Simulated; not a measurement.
Working through a geometry optimisation of CH5FOSSi, SMILES OC(F)[SiH2]S

Computed with the DFT code, driven from Python.

Input file `ch5fossi.xyz`:
```text
10

O    -0.96200    0.65490    1.49480
C     0.22400    0.31730    0.89180
F     0.66810    1.47470    0.32600
Si    0.30140   -1.00240   -0.41820
S    -0.96650   -0.41130   -2.12040
H    -1.12350    1.64230    1.20400
H     0.93550    0.04970    1.70770
H     1.64240   -1.24740   -0.92840
H    -0.30580   -2.28650    0.13860
H    -0.33040    0.75760   -2.29290
```

Notebook, run cell by cell (the value of a cell's last expression is shown):

```python
import itertools

import dft as az
from ase.data import atomic_numbers, covalent_radii
import numpy as np

BASIS = 'cc-pVDZ'
XC = 'pbe0'

geometry = az.Crystal.molecule_from_extxyz('ch5fossi.xyz')
```

```python
base = geometry.calculation().basis(gaussian=BASIS).functional(XC)
symbols = [site.symbol for site in geometry.cartesian_sites]
start = np.array([site.position_ang for site in geometry.cartesian_sites], dtype=float)
r = base.relax(force_tolerance=0.02, max_steps=100).run(threads=1).report
end = np.array(r['positions_ang'])
```

    

```python
for key in ('converged', 'free_energy_ev', 'reference_energy_ev', 'n_frozen', 'n_occupied', 'n_virtual'):
    print(f'{key:22s} {r[key]}')
```

    converged              True
    free_energy_ev         -24583.032203634215
    reference_energy_ev    -24583.032203634215
    n_frozen               0
    n_occupied             [29, 29]
    n_virtual              [74, 74]

```python
# pairs closer than 1.2 times the sum of covalent radii, before or after
radius = [covalent_radii[atomic_numbers[s]] for s in symbols]
span = lambda where, i, j: np.linalg.norm(where[i] - where[j])
bonded = [(i, j) for i, j in itertools.combinations(range(len(symbols)), 2) if min(span(start, i, j), span(end, i, j)) < 1.2 * (radius[i] + radius[j])]
print('pair        before    after (A)')
for i, j in bonded:
    print(f'{symbols[i]}{i}-{symbols[j]}{j}'.ljust(10), f'{span(start, i, j):8.4f} {span(end, i, j):8.4f}')
for first, second in list(itertools.combinations(bonded, 2)):
    shared = set(first) & set(second)
    if shared and symbols[(j := shared.pop())] != 'H':
        i, k = sorted((set(first) | set(second)) - {j})
        u, v = end[i] - end[j], end[k] - end[j]
        angle = np.degrees(np.arccos(np.clip(u @ v / np.linalg.norm(u) / np.linalg.norm(v), -1, 1)))
        print(f'final angle {symbols[i]}{i}-{symbols[j]}{j}-{symbols[k]}{k}: {angle:.2f} deg')
```

    pair        before    after (A)
    O0-C1        1.3727   1.3704
    O0-H5        1.0419   0.9734
    C1-F2        1.3627   1.4084
    C1-Si3       1.8611   1.9219
    C1-H6        1.1151   1.1019
    Si3-S4       2.2033   2.1665
    Si3-H7       1.4555   1.4951
    Si3-H8       1.5257   1.4946
    S4-H9        1.3419   1.3577
    final angle C1-O0-H5: 107.41 deg
    final angle O0-C1-F2: 110.51 deg
    final angle O0-C1-Si3: 112.53 deg
    final angle O0-C1-H6: 107.33 deg
    final angle F2-C1-Si3: 104.61 deg
    final angle F2-C1-H6: 106.61 deg
    final angle Si3-C1-H6: 115.06 deg
    final angle C1-Si3-S4: 103.39 deg
    final angle C1-Si3-H7: 111.70 deg
    final angle C1-Si3-H8: 112.22 deg
    final angle S4-Si3-H7: 112.35 deg
    final angle S4-Si3-H8: 105.33 deg
    final angle Si3-S4-H9: 92.81 deg
    final angle H7-Si3-H8: 111.43 deg

Caveats:
- The settings weren't tested for convergence.
- The end point is the stationary point reached from this start; no frequency run checks that it is a minimum, and the basis set is modest.
- Run time: 72 s on 1 thread of Intel(R) Xeon(R) Platinum 8375C CPU @ 2.90GHz (Ice Lake), with other jobs on the host, peak memory 0.32 GiB.

(Lines on the test bed's own set-up are left out of the output.)
